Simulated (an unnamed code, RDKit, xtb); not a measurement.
# C4H5ClF2O2: ranking a sample of isomers

A sample of isomers of C4H5ClF2O2 is drawn. Aim: find which of them has the lowest free energy at 298.15 K, then its properties. The sample is small against all isomers, and the most stable one of this formula need not be in it.

The funnel: GFN2-xTB relaxations, single points with a density functional, relaxations at B3LYP/def2-SVP, harmonic vibrations (at GFN2-xTB), and a last energy at a higher level. All values are calculated.

### 1 Candidates

Isomers were taken from a list of plausible structures; this is a sample, not all of them. That gives 6 candidates.

| label | SMILES | spin |
| --- | --- | --- |
| c022 | C=C(Cl)OC(F)(F)CO | singlet |
| c095 | O=COCCC(F)(F)Cl | singlet |
| c145 | C=C(Cl)OCOC(F)F | singlet |
| c437 | CO/C=C(/Cl)OC(F)F | singlet |
| c754 | CO[C@]1(C(F)(F)Cl)CO1 | singlet |
| c888 | C=C(Cl)OC(F)(F)OC | singlet |

Candidates are built by distance geometry, with a force field where one applies, in up to four conformers (letters a to d).

### 2 First filter: tight binding

All 24 starts are relaxed the same way. One of them, c022c (taken from a list of plausible isomers, embedded by distance geometry and MMFF94), in full:

Input file start.xyz:

```xyz
14
c022c
C     -0.195035    -2.861071     1.536720
C     -0.570873    -1.723524     1.069716
C      0.299604     0.436233     0.896350
C     -0.442816     1.390268    -0.028657
Cl    -2.273440    -1.381208     1.161921
F      1.600807     0.887352     1.005128
F     -0.207752     0.568840     2.205833
O      0.339419    -0.910030     0.442852
O      0.116015     1.470107    -1.330318
H     -0.871709    -3.623536     1.984269
H      0.866474    -3.186834     1.449462
H     -0.468407     2.427213     0.382124
H     -1.484370     1.091399    -0.156881
H      1.084149     1.613732    -1.202689
```

The run is started by

```console
$ xtb start.xyz --gfn 2 --opt
```

The program printed, shortened:

```text
* xtb version 6.7.1
[...]
          :  # basis functions                  47          :
[...]
          :  # electrons                        54          :
[...]
          :  Hamiltonian                  GFN2-xTB          :
[...]
          :  net charge                          0          :
          :  unpaired electrons                  0          :
[...]
   *** convergence criteria satisfied after 14 iterations ***
[...]
   *** GEOMETRY OPTIMIZATION CONVERGED AFTER 14 ITERATIONS ***
[...]
   *** convergence criteria satisfied after 3 iterations ***
[...]
         ::                     SUMMARY                     ::
         :::::::::::::::::::::::::::::::::::::::::::::::::::::
         :: total energy             -33.237432854027 Eh    ::
         :: gradient norm              0.000914138354 Eh/a0 ::
         :: HOMO-LUMO gap              4.835927449805 eV    ::
         ::.................................................::
         :: SCC energy               -33.441411194922 Eh    ::
         :: -> isotropic ES            0.071314356030 Eh    ::
         :: -> anisotropic ES         -0.000434380191 Eh    ::
         :: -> anisotropic XC         -0.012082730745 Eh    ::
         :: -> dispersion             -0.010193939895 Eh    ::
         :: repulsion energy           0.203978340895 Eh    ::
         :: add. restraining           0.000000000000 Eh    ::
         :: total charge              -0.000000000000 e     ::
         :::::::::::::::::::::::::::::::::::::::::::::::::::::
[...]
        27        2.0000           -0.4245809             -11.5534 (HOMO)
        28                         -0.2468638              -6.7175 (LUMO)
[...]
     #   Z          covCN         q      C6AA      α(0)
     1   6          2.881    -0.124    31.164     9.152
     2   6          2.746     0.228    23.203     7.887
     3   6          3.415     0.450    16.543     6.242
     4   6          3.676     0.058    19.828     6.380
     5  17          0.946    -0.148   103.770    15.585
     6   9          0.789    -0.219    11.437     3.995
     7   9          0.787    -0.225    11.492     4.004
     8   8          1.718    -0.257    18.247     5.768
     9   8          1.656    -0.410    21.048     6.193
    10   1          0.926     0.093     1.854     2.129
    11   1          0.926     0.097     1.814     2.106
    12   1          0.923     0.057     2.239     2.340
    13   1          0.924     0.089     1.886     2.148
    14   1          0.805     0.311     0.689     1.304
[...]
     #   Z sym  total        # sym  WBO       # sym  WBO       # sym  WBO
 ---------------------------------------------------------------------------
     1   6      3.973 --     2      1.857    10      0.969    11      0.960
     2   6      3.874 --     1      1.857     8      1.016     5      0.968
     3   6      3.846 --     8      0.985     4      0.936     7      0.933
                             6      0.930
     4   6      3.959 --     9      1.029    12      0.961    13      0.960
                             3      0.936
     5  17      1.137 --     2      0.968
     6   9      1.053 --     3      0.930
     7   9      1.053 --     3      0.933
     8   8      2.242 --     2      1.016     3      0.985
     9   8      1.981 --     4      1.029    14      0.888
    10   1      0.991 --     1      0.969
    11   1      0.991 --     1      0.960
[...]
molecular dipole:
                 x           y           z       tot (Debye)
 q only:        0.114      -0.295      -0.121
   full:        0.045      -0.182       0.002       0.476
molecular quadrupole (traceless):
[...]
          | TOTAL ENERGY              -33.237432854027 Eh   |
          | GRADIENT NORM               0.000914138354 Eh/α |
          | HOMO-LUMO GAP               4.835927449805 eV   |
           -------------------------------------------------
[...]
```

### 3 Distinct minima at GFN2-xTB

24 of the 24 relaxations converged; 1 ended on a minimum already found. 23 distinct structures remain, the lowest 22 here:

| label | start | SMILES after | spin | energy (kcal/mol) |
| --- | --- | --- | --- | --- |
| c095b | drawn | O=COCCC(F)(F)Cl | singlet | 0.0 |
| c095a | drawn | O=COCCC(F)(F)Cl | singlet | 0.0 |
| c095c | drawn | O=COCCC(F)(F)Cl | singlet | 0.1 |
| c095d | drawn | O=COCCC(F)(F)Cl | singlet | 0.8 |
| c888c | drawn | C=C(Cl)OC(F)(F)OC | singlet | 2.9 |
| c888b | drawn | C=C(Cl)OC(F)(F)OC | singlet | 3.3 |
| c888a | drawn | C=C(Cl)OC(F)(F)OC | singlet | 4.1 |
| c888d | drawn | C=C(Cl)OC(F)(F)OC | singlet | 4.7 |
| c145c | drawn | C=C(Cl)OCOC(F)F | singlet | 13.1 |
| c437c | drawn | CO/C=C(/Cl)OC(F)F | singlet | 14.8 |
| c145a | drawn | C=C(Cl)OCOC(F)F | singlet | 15.7 |
| c145d | drawn | C=C(Cl)OCOC(F)F | singlet | 16.6 |
| c145b | drawn | C=C(Cl)OCOC(F)F | singlet | 16.6 |
| c022c | drawn | C=C(Cl)OC(F)(F)CO | singlet | 17.1 |
| c022a | drawn | C=C(Cl)OC(F)(F)CO | singlet | 17.3 |
| c022d | drawn | C=C(Cl)OC(F)(F)CO | singlet | 17.5 |
| c022b | drawn | C=C(Cl)OC(F)(F)CO | singlet | 17.8 |
| c437d | drawn | CO/C=C(/Cl)OC(F)F | singlet | 18.1 |
| c437a | drawn | CO/C=C(/Cl)OC(F)F | singlet | 18.3 |
| c754a | drawn | CO[C@]1(C(F)(F)Cl)CO1 | singlet | 23.6 |
| c754b | drawn | CO[C@]1(C(F)(F)Cl)CO1 | singlet | 23.7 |
| c754d | drawn | CO[C@]1(C(F)(F)Cl)CO1 | singlet | 23.9 |

### 4 Second filter: single points

A choice of the minima (the low ones first, few conformers of a pattern, up to a cap) and the lowest that fell apart get a single point at r2SCAN-D4/def2-SVP on the tight-binding geometry, and one at HF/STO-3G for comparison. The lowest singlets are also tried as triplets at the same geometry (label ending in t). Within 30 kcal/mol but not screened, among others: c095c, c095d, c888a, c888d, c145d, c145b, c022d, c022b, c437a, c754d and 1 more. The first, c095b:

Input file input.yaml:

```yaml
crystal:
  periodic: [false, false, false]
  atoms:
    - symbol: C
      position_ang: [2.459807, -0.920559, 0.765170]
    - symbol: C
      position_ang: [0.129349, -0.882814, 0.522748]
    - symbol: C
      position_ang: [-0.218417, 0.514078, 1.043168]
    - symbol: C
      position_ang: [-1.653427, 0.586849, 1.525959]
    - symbol: Cl
      position_ang: [-1.975353, -0.527644, 2.885216]
    - symbol: F
      position_ang: [-2.520916, 0.295918, 0.535444]
    - symbol: F
      position_ang: [-1.963599, 1.833053, 1.924651]
    - symbol: O
      position_ang: [2.410213, -0.904923, 1.957627]
    - symbol: O
      position_ang: [1.427602, -0.900796, -0.066712]
    - symbol: H
      position_ang: [3.387950, -0.959085, 0.173236]
    - symbol: H
      position_ang: [-0.556650, -1.182407, -0.271661]
    - symbol: H
      position_ang: [0.097060, -1.605150, 1.344954]
    - symbol: H
      position_ang: [0.441017, 0.781904, 1.870706]
    - symbol: H
      position_ang: [-0.101189, 1.246628, 0.239356]
basis:
  gaussian:
    orbitals: def2-SVP
magnetization:
  spin_polarized: false
hamiltonian:
  xc: r2scan
  dispersion: d4
scf:
  lower_state_search: off
```

The run is started by

```console
$ dft run input.yaml --threads 4 --pin off --max-ram 7830MiB --events-out events.jsonl --progress --plain --runs-dir runs
```

The program printed, shortened:

```text
Warning: RAYON_NUM_THREADS=4 ignored (pool sized by the plan → 4); use --threads N
Functional definition: r2SCAN
  name "r2SCAN"
[...]
1699 factors; their error is unknown
[...]
mean field -26258.31698317 eV, -964.9753506049 hartree, gradient 1.4e-6 eV, S^2 0.000000; 0 other end points of the search recorded, 0 dependent functions left out
reference -26258.31699149 eV, -964.9753509106 hartree; 40, 40 occupied and 115, 115 virtual orbitals, 1699 factors
Total energy: -26258.40897968 eV, -964.9787314144 hartree
Checks for a lower state left out: stability, starts, cluster_reference, orbital_swaps, neighbouring_geometries, increment
```

Wall time 2.3 s (4 threads of Arm Neoverse V1, shared host); peak memory 0.22 GiB.

Relative energies in kcal/mol, each column from its lowest structure that stays in one piece:

| label | SMILES | spin | GFN2-xTB | HF/STO-3G | r2SCAN-D4/def2-SVP |
| --- | --- | --- | --- | --- | --- |
| c095b | O=COCCC(F)(F)Cl | singlet | 0.0 | 0.3 | 0.0 |
| c095a | O=COCCC(F)(F)Cl | singlet | 0.0 | 0.0 | 0.3 |
| c888c | C=C(Cl)OC(F)(F)OC | singlet | 2.9 | 18.8 | 24.6 |
| c888b | C=C(Cl)OC(F)(F)OC | singlet | 3.3 | 19.6 | 25.7 |
| c022a | C=C(Cl)OC(F)(F)CO | singlet | 17.3 | 29.1 | 28.4 |
| c022c | C=C(Cl)OC(F)(F)CO | singlet | 17.1 | 30.5 | 29.1 |
| c145c | C=C(Cl)OCOC(F)F | singlet | 13.1 | 23.6 | 29.7 |
| c145a | C=C(Cl)OCOC(F)F | singlet | 15.7 | 26.4 | 33.1 |
| c437c | CO/C=C(/Cl)OC(F)F | singlet | 14.8 | 26.4 | 37.4 |
| c437d | CO/C=C(/Cl)OC(F)F | singlet | 18.1 | 26.6 | 39.4 |
| c754a | CO[C@]1(C(F)(F)Cl)CO1 | singlet | 23.6 | 21.3 | 42.6 |
| c754b | CO[C@]1(C(F)(F)Cl)CO1 | singlet | 23.7 | 21.9 | 43.2 |
| c888ct | C=C(Cl)OC(F)(F)OC | triplet | – | – | 119.7 |
| c095bt | O=COCCC(F)(F)Cl | triplet | – | – | 122.5 |

Measured from c095b, GFN2-xTB misplaces c437c by 23 kcal/mol against r2SCAN-D4/def2-SVP, so minima dropped on its energies alone could hide the lowest isomer.

### 5 Third filter: density-functional geometries

3 candidates are relaxed at B3LYP/def2-SVP (chosen among the lowest in one piece, one conformer a pattern). The first, c095b:

Input file input.yaml:

```yaml
crystal:
  periodic: [false, false, false]
  atoms:
    - {symbol: C, position_ang: [2.459807, -0.920559, 0.765170]}
    - {symbol: C, position_ang: [0.129349, -0.882814, 0.522748]}
    - {symbol: C, position_ang: [-0.218417, 0.514078, 1.043168]}
    - {symbol: C, position_ang: [-1.653427, 0.586849, 1.525959]}
    - {symbol: Cl, position_ang: [-1.975353, -0.527644, 2.885216]}
    - {symbol: F, position_ang: [-2.520916, 0.295918, 0.535444]}
    - {symbol: F, position_ang: [-1.963599, 1.833053, 1.924651]}
    - {symbol: O, position_ang: [2.410213, -0.904923, 1.957627]}
    - {symbol: O, position_ang: [1.427602, -0.900796, -0.066712]}
    - {symbol: H, position_ang: [3.387950, -0.959085, 0.173236]}
    - {symbol: H, position_ang: [-0.556650, -1.182407, -0.271661]}
    - {symbol: H, position_ang: [0.097060, -1.605150, 1.344954]}
    - {symbol: H, position_ang: [0.441017, 0.781904, 1.870706]}
    - {symbol: H, position_ang: [-0.101189, 1.246628, 0.239356]}
basis:
  gaussian:
    orbitals: def2-SVP
scf:
  lower_state_search: off
hamiltonian:
  xc: {name: B3LYP}
relax:
  f_tol: 0.006
```

The run is started by

```console
$ dft run input.yaml --threads 4 --pin off --max-ram 7830MiB --events-out events.jsonl --progress --plain --runs-dir runs
```

The program printed, shortened:

```text
Warning: RAYON_NUM_THREADS=4 ignored (pool sized by the plan → 4); use --threads N
[...]
Functional definition: B3LYP
  name "B3LYP"
[...]
1678 factors; integrals over basis functions are off by at most 3.7e-4 eV
[...]
mean field -26266.04115070 eV, -965.2592085261 hartree, gradient 6.8e-6 eV, S^2 0.000000; 0 other end points of the search recorded, 0 dependent functions left out
[...]
reference -26266.04139031 eV, -965.2592173316 hartree; 40, 40 occupied and 115, 115 virtual orbitals, 1678 factors
relax step   1: F+E_penalty+E_count = -26266.04115070 eV  Δ(F+E_penalty+E_count) = +0.000e0 eV  max|allowed force component| = 7.343e-1 eV/Å  Δτ_max = 0.0000 Å  (17 SCF iters, accepted)
[...]
relax step   3: F+E_penalty+E_count = -26266.06967574 eV  Δ(F+E_penalty+E_count) = -1.656e-4 eV  max|allowed force component| = 3.922e-1 eV/Å  Δτ_max = 0.0273 Å  (21 SCF iters, accepted)
[...]
Atom 5 at    -2.532047     0.292286     0.513188 Å, force    -0.001691     0.000403    -0.002941 eV/Å
Atom 6 at    -1.966546     1.864303     1.894167 Å, force    -0.000489     0.001399     0.001222 eV/Å
Atom 7 at     2.469437    -1.016443     1.939084 Å, force     0.001691    -0.001617     0.000716 eV/Å
Atom 8 at     1.439252    -0.850171    -0.069567 Å, force    -0.000374    -0.002680    -0.001036 eV/Å
Atom 9 at     3.427844    -0.931595     0.126110 Å, force     0.000588    -0.000060     0.001262 eV/Å
Atom 10 at    -0.546667    -1.207395    -0.245315 Å, force     0.000035     0.000153     0.001046 eV/Å
Atom 11 at     0.136056    -1.614876     1.363729 Å, force     0.001734     0.001237    -0.000610 eV/Å
Atom 12 at     0.401481     0.793786     1.900078 Å, force    -0.001569    -0.000384     0.000443 eV/Å
Atom 13 at    -0.125927     1.245494     0.255810 Å, force    -0.000496    -0.002140     0.000482 eV/Å
Dipole moment:     0.167407    -0.005168    -0.375688 e Å
Checks for a lower state left out: stability, starts, cluster_reference, orbital_swaps, neighbouring_geometries, increment
```

Run time: 25 s. Hardware: 4 threads of Arm Neoverse V1, shared host; peak memory 0.43 GiB.

Energy change by step (eV): 0.0000, -0.0284, -0.0285, -0.0327, -0.0328, -0.0339, -0.0340, -0.0341, -0.0341.

After the run. Bond lengths: C2–C3 1.527 Å, C3–C4 1.516 Å, C4–Cl5 1.803 Å, C4–F6 1.349 Å, C4–F7 1.343 Å, C1–O8 1.200 Å, C1–O9 1.342 Å, C2–O9 1.436 Å, C1–H10 1.110 Å, C2–H11 1.098 Å, C2–H12 1.099 Å, C3–H13 1.099 Å, C3–H14 1.103 Å. Some angles: C2–C3–C4 113.9°, C3–C2–O9 110.8°, C3–C4–Cl5 112.5°, C3–C4–F6 110.8°, C3–C4–F7 110.2°, Cl5–C4–F6 107.9°, Cl5–C4–F7 108.1°, F6–C4–F7 107.2°, O8–C1–O9 125.8°, C1–O9–C2 117.2°.

### 6 The relaxed candidates

| label | spin | r2SCAN-D4/def2-SVP (kcal/mol) | B3LYP/def2-SVP, relaxed (kcal/mol) | time |
| --- | --- | --- | --- | --- |
| c095b | singlet | 0.0 | 0.0 | 25 s |
| c888c | singlet | 24.6 | 22.5 | 100 s |
| c022a | singlet | 28.4 | 27.0 | 28 s |

c095b: Bond lengths: C2–C3 1.527 Å, C3–C4 1.516 Å, C4–Cl5 1.803 Å, C4–F6 1.349 Å, C4–F7 1.343 Å, C1–O8 1.200 Å, C1–O9 1.342 Å, C2–O9 1.436 Å, C1–H10 1.110 Å, C2–H11 1.098 Å, C2–H12 1.099 Å, C3–H13 1.099 Å, C3–H14 1.103 Å. Some angles: C2–C3–C4 113.9°, C3–C2–O9 110.8°, C3–C4–Cl5 112.5°, C3–C4–F6 110.8°, C3–C4–F7 110.2°, Cl5–C4–F6 107.9°, Cl5–C4–F7 108.1°, F6–C4–F7 107.2°, O8–C1–O9 125.8°, C1–O9–C2 117.2°.

c888c: Bond lengths: C1–C2 1.332 Å, C2–Cl5 1.743 Å, C3–F6 1.346 Å, C3–F7 1.366 Å, C2–O8 1.371 Å, C3–O8 1.371 Å, C3–O9 1.345 Å, C4–O9 1.428 Å, C1–H10 1.089 Å, C1–H11 1.090 Å, C4–H12 1.101 Å, C4–H13 1.097 Å, C4–H14 1.101 Å. Some angles: C1–C2–Cl5 123.1°, C1–C2–O8 123.5°, Cl5–C2–O8 113.3°, F6–C3–F7 105.8°, F6–C3–O8 106.3°, F6–C3–O9 112.5°, F7–C3–O8 110.3°, F7–C3–O9 110.9°, O8–C3–O9 111.0°, C2–O8–C3 118.9°.

c022a: Bond lengths: C1–C2 1.331 Å, C3–C4 1.525 Å, C2–Cl5 1.758 Å, C3–F6 1.358 Å, C3–F7 1.346 Å, C2–O8 1.361 Å, C3–O8 1.397 Å, C4–O9 1.398 Å, C1–H10 1.091 Å, C1–H11 1.089 Å, C4–H12 1.107 Å, C4–H13 1.099 Å, O9–H14 0.967 Å. Some angles: C1–C2–Cl5 122.1°, C1–C2–O8 122.7°, Cl5–C2–O8 115.0°, C3–C4–O9 112.1°, C4–C3–F6 108.8°, C4–C3–F7 112.0°, C4–C3–O8 112.3°, F6–C3–F7 107.1°, F6–C3–O8 105.9°, F7–C3–O8 110.4°.

### 7 Harmonic analysis of the finalists

The lowest few in one piece go on as finalists. In this search the thermal terms come from GFN2-xTB at its own nearest minimum. The first, c095b:

Input file start.xyz:

```xyz
14
c095b
C      2.503992    -0.939325     0.742016
C      0.142071    -0.881652     0.545125
C     -0.245876     0.502125     1.061184
C     -1.687796     0.605045     1.518022
Cl    -2.051828    -0.486531     2.906233
F     -2.532047     0.292286     0.513188
F     -1.966546     1.864303     1.894167
O      2.469437    -1.016443     1.939084
O      1.439252    -0.850171    -0.069567
H      3.427844    -0.931595     0.126110
H     -0.546667    -1.207395    -0.245315
H      0.136056    -1.614876     1.363729
H      0.401481     0.793786     1.900078
H     -0.125927     1.245494     0.255810
```

The run is started by

```console
$ xtb start.xyz --gfn 2 --ohess tight
```

The program printed, shortened:

```text
* xtb version 6.7.1
[...]
          :  # basis functions                  47          :
[...]
          :  # electrons                        54          :
[...]
          :  Hamiltonian                  GFN2-xTB          :
[...]
          :  net charge                          0          :
          :  unpaired electrons                  0          :
[...]
   *** convergence criteria satisfied after 13 iterations ***
[...]
   *** GEOMETRY OPTIMIZATION CONVERGED AFTER 11 ITERATIONS ***
[...]
   *** convergence criteria satisfied after 3 iterations ***
[...]
         ::                     SUMMARY                     ::
         :::::::::::::::::::::::::::::::::::::::::::::::::::::
         :: total energy             -33.264745908381 Eh    ::
         :: gradient norm              0.000290832828 Eh/a0 ::
         :: HOMO-LUMO gap              5.082453401051 eV    ::
         ::.................................................::
         :: SCC energy               -33.459849820275 Eh    ::
         :: -> isotropic ES            0.068316459917 Eh    ::
         :: -> anisotropic ES          0.001274860724 Eh    ::
         :: -> anisotropic XC         -0.009802442879 Eh    ::
         :: -> dispersion             -0.009711135909 Eh    ::
         :: repulsion energy           0.195103911894 Eh    ::
         :: add. restraining           0.000000000000 Eh    ::
         :: total charge               0.000000000000 e     ::
         :::::::::::::::::::::::::::::::::::::::::::::::::::::
[...]
        27        2.0000           -0.4493812             -12.2283 (HOMO)
        28                         -0.2626054              -7.1459 (LUMO)
[...]
molecular dipole:
                 x           y           z       tot (Debye)
 q only:        0.486      -0.098      -0.824
   full:        0.459      -0.197      -0.783       2.361
molecular quadrupole (traceless):
[...]
          | TOTAL ENERGY              -33.264745908592 Eh   |
          | TOTAL ENTHALPY            -33.164261990126 Eh   |
          | TOTAL FREE ENERGY         -33.210478225382 Eh   |
          | GRADIENT NORM               0.000289045210 Eh/α |
[...]
```

### 8 Thermal terms of the finalists

As xtb prints them, at 298.15 K, with its own treatment of low modes:

| label | SMILES | spin | lowest mode (cm⁻¹) | zero-point (kcal/mol) | G − E (kcal/mol) |
| --- | --- | --- | --- | --- | --- |
| c095b | O=COCCC(F)(F)Cl | singlet | 32 | 56.5 | 34.1 |
| c888c | C=C(Cl)OC(F)(F)OC | singlet | 8 | 55.4 | 32.5 |
| c022a | C=C(Cl)OC(F)(F)CO | singlet | 32 | 55.3 | 32.8 |

### 9 Last filter: a higher level

Single points at CCSD(T)/def2-SVP + MP2/def2-TZVPP - MP2/def2-SVP on the refined geometries decide the order.

c095b, CCSD(T)/def2-SVP:

Input file input.yaml:

```yaml
crystal:
  periodic: [false, false, false]
  atoms:
    - {symbol: C, position_ang: [2.503992, -0.939325, 0.742016]}
    - {symbol: C, position_ang: [0.142071, -0.881652, 0.545125]}
    - {symbol: C, position_ang: [-0.245876, 0.502125, 1.061184]}
    - {symbol: C, position_ang: [-1.687796, 0.605045, 1.518022]}
    - {symbol: Cl, position_ang: [-2.051828, -0.486531, 2.906233]}
    - {symbol: F, position_ang: [-2.532047, 0.292286, 0.513188]}
    - {symbol: F, position_ang: [-1.966546, 1.864303, 1.894167]}
    - {symbol: O, position_ang: [2.469437, -1.016443, 1.939084]}
    - {symbol: O, position_ang: [1.439252, -0.850171, -0.069567]}
    - {symbol: H, position_ang: [3.427844, -0.931595, 0.126110]}
    - {symbol: H, position_ang: [-0.546667, -1.207395, -0.245315]}
    - {symbol: H, position_ang: [0.136056, -1.614876, 1.363729]}
    - {symbol: H, position_ang: [0.401481, 0.793786, 1.900078]}
    - {symbol: H, position_ang: [-0.125927, 1.245494, 0.255810]}
basis:
  gaussian: {orbitals: def2-SVP}
correlation: {method: ccsd_t, frozen_orbitals: {H: 0, O: 1, Cl: 5, C: 1, F: 1}}
```

The run is started by

```console
$ dft run input.yaml --threads 4 --pin off --max-ram 7830MiB --events-out events.jsonl --progress --plain --runs-dir runs
```

The program printed, shortened:

```text
Warning: RAYON_NUM_THREADS=4 ignored (pool sized by the plan → 4); use --threads N
Functional definition: HF
  name "HF"
[...]
1523 factors; integrals over basis functions are off by at most 1.5e-3 eV
[...]
mean field -26176.02179518 eV, -961.9510582279 hartree, gradient 1.6e-6 eV, S^2 0.000000; 0 other end points of the search recorded, 0 dependent functions left out
13 core orbitals not correlated: weight in the atoms' cores, before any rotation towards them, 1.000 or more for the frozen orbitals, at most 0.000 for the correlated occupied ones
reference -26176.02179518 eV, -961.9510582279 hartree; 27, 27 occupied and 115, 115 virtual orbitals, 1523 factors
second order -38.16913203 eV of doubles, -0.00000000 eV of singles
cycle   1  -38.41525614 eV  change   -2.5e-1 eV  update   1.5e-1
[...]
cycle   9  -39.57366811 eV  change   -3.5e-5 eV  update   3.9e-5
perturbative correction -1.11024591 eV, -0.0408007848 hartree
Total energy: -26216.70570920 eV, -963.4461644916 hartree
```

Run time: 71 s. Hardware: 4 threads of Arm Neoverse V1, shared host; peak memory 1.7 GiB.

(Part 1 of 2 ends here.)
